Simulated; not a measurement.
# SnGeO2: from a guess to a relaxed structure, part 3 of 3

Aim: relax a trial structure of SnGeO2 and see where it ends.

DFT PBE, scalar-relativistic, plane waves, PAW. The steps go on from the part before.

**4. Full relaxation**

The end of the coarse run is made exact in the group found at a tolerance of 0.06 Å and reduced to its primitive cell.

Input file input.yaml:

```yaml
crystal:
  lattice:
    - [3.7452276301, 0.0, 0.0]
    - [0.0, 3.7452276301, 0.0]
    - [0.0, 0.0, 4.800084427]
  atoms:
    - { symbol: Sn, position: [0.0, 0.0, 0.2410897625] }
    - { symbol: Ge, position: [0.5, 0.5, 0.7825181731] }
    - { symbol: O, position: [0.0, 0.5, 0.9881960322] }
    - { symbol: O, position: [0.5, 0.0, 0.9881960322] }
basis:
  ecutwfc: 420
kpoints:
  mp_grid: { grid: [8, 8, 6] }
hamiltonian:
  xc: pbe
scf:
  occupations: { method: gaussian, width: 0.02 }
output:
  forces: true
  stress: true
  eigenvalues: true
  write_density: true
  write_potential: true
  elf: true
  volumetric_format: npy
relax:
  adjacent_minimum: "off"
  f_tol: 0.01
  max_steps: 80
  cell: { stress_tol: 0.05 }
```

Launch:

```sh
> dft run input.yaml --threads 1 --pin off --max-ram 2560MiB --backend cpu --events-out ev --progress --plain --runs-dir out
```

The log of the run (excerpt; [...] marks lines left out):

```text
Warning: RAYON_NUM_THREADS=1 ignored (pool sized by the plan → 1); use --threads N
[...]
Pseudopotentials: kind: paw
Pseudopotential: Sn, paw, valence charge 14, recommended cutoff 420 eV (normal), Sn.paw
Pseudopotential: Ge, paw, valence charge 14, recommended cutoff 420 eV (normal), Ge.paw
Pseudopotential: O, paw, valence charge 6, recommended cutoff 420 eV (normal), O.paw
Functional definition: PBE
[...]
Crystal: 4 atoms, lattice volume = 67.329 Å³
[...]
  cell:  # Å, volume = 67.5854 Å³
    - [3.7483725196035826, 5.319100400232998e-34, 1.8028503988556796e-18]
    - [5.319100400232998e-34, 3.7483725196035826, 3.745533198497403e-33]
    - [2.3106296808791855e-18, 4.800476059832666e-33, 4.810249745716791]
  atoms:
    - { symbol: Sn, position: [-1.683325118975851e-19, -4.885239637941637e-34, 0.24041375880742463] }
    - { symbol: Ge, position: [0.5, 0.5, 0.78301801655098] }
    - { symbol: O, position: [2.1932939338908395e-20, 0.5, 0.9882841123207979] }
    - { symbol: O, position: [0.5, -3.856768135217081e-34, 0.9882841123207979] }
```

It took 20 s on 1 thread of Intel Xeon 6975P-C (Granite Rapids), shared host; peak memory 0.49 GiB.

Relaxation path:

```csv
step,energy from step 1 (eV/cell),largest force component (eV/Å),pressure (GPa),volume (Å³)
1,0.0000,0.0070,0.14,67.33
2,0.0007,0.0294,0.05,67.61
3,0.0006,0.0053,-0.01,67.59
4,-0.0001,0.0054,0.00,67.59
```

Step 1 is the start. Step 4 repeats the geometry before it on a plane-wave basis chosen anew for that cell, so its energy need not be comparable with the rows above.

|  | before | after | change |
| --- | --- | --- | --- |
| a (Å) | 3.745 | 3.748 | +0.1 % |
| b (Å) | 3.745 | 3.748 | +0.1 % |
| c (Å) | 4.800 | 4.810 | +0.2 % |
| volume (Å³/atom) | 16.83 | 16.90 | +0.4 % |
| shortest distance (Å) | 2.117 | 2.118 | +0.1 % |
| space group (0.01 Å) | P4mm | P4mm | same |

The run keeps the 8 symmetry operations of the start, so it could not have lowered the symmetry.

Density in a lattice plane of the grid's cell (edges 3.75 and 4.81 Å, at 0.500 of the third edge), which holds Ge and O.

Values in e/Å³, 12 rows by 10 columns:
```
 5.01  2.84  0.83  0.45  0.90  1.56  0.90  0.45  0.83  2.84
 0.92  0.66  0.42  0.79  7.33 23.17  7.33  0.79  0.42  0.66
 0.14  0.15  0.23  0.87 10.02 33.30 10.02  0.87  0.23  0.15
 0.05  0.07  0.16  0.46  1.58  3.14  1.58  0.46  0.16  0.07
 0.03  0.05  0.10  0.22  0.40  0.50  0.40  0.22  0.10  0.05
 0.03  0.04  0.06  0.10  0.14  0.17  0.14  0.10  0.06  0.04
 0.04  0.04  0.04  0.05  0.05  0.06  0.05  0.05  0.04  0.04
 0.06  0.06  0.04  0.03  0.02  0.02  0.02  0.03  0.04  0.06
 0.14  0.11  0.07  0.04  0.02  0.01  0.02  0.04  0.07  0.11
 0.60  0.41  0.18  0.07  0.03  0.01  0.03  0.07  0.18  0.41
 3.50  1.90  0.52  0.15  0.07  0.04  0.07  0.15  0.52  1.90
 7.43  4.43  1.01  0.29  0.20  0.18  0.20  0.29  1.01  4.43
```
Columns run along the first of these edges and rows up along the second, over one cell in 10 and 12 even steps from the bottom left corner. Atoms in the plane (fractional): Ge at (0.50, 0.78), O at (0.00, 0.99).

ELF in the same plane.

Ten even steps from '0' (0.01) to '9' (0.87):
```
569974222222247996
899853221112235899
998643210001234689
765323200000232356
332234310001343223
111245531113554211
001356665456665310
000368877777886300
000247999999974200
000125799999752100
000012467876421000
000000123332100000
000000000000000000
000000000000000000
221100000000000112
554210000000001245
887531000000013578
998753100000135789
779874211111247897
358974211111247985
```
Columns run along the first of these edges and rows up along the second, over one cell in 18 and 20 even steps from the bottom left corner. Atoms in the plane (fractional): Ge at (0.50, 0.78), O at (0.00, 0.99).

Both are smooth fields of the valence electrons: close to the nuclei they are not physical.

Outside the cores ELF peaks at 0.88 beside Ge, off the lines to its neighbours, 1.3 Å from Ge; 0.84 in the shell around O, 0.6 Å from O; 0.80 beside Sn, off the lines to its neighbours, 1.5 Å from Sn.

**5. Summary of results**

What follows sums up all 3 parts. Changes of volume or cell count from the first structure of part 1.

| quantity | value |
| --- | --- |
| symmetry at the end (tolerance 0.02 Å) | space group P4mm (No. 99) |
| conventional cell | a = 3.748 Å, b = 3.748 Å, c = 4.810 Å, α = 90.00°, β = 90.00°, γ = 90.00° |
| volume | 16.90 Å³/atom |
| energy over the elements (uncorrected; H, N, O, F and Cl as molecules), grey Sn | -1.14 eV/atom |
| gap on the mesh | 1.00 eV |

The space group P4mm (No. 99) is kept, and the volume per atom grows by 3.2 % from the first guess. It lies below the elements, which doesn't yet make it stable: competing phases were not computed in this session. No finished test with a distortion of lower symmetry is shown, so the end may be a saddle point.
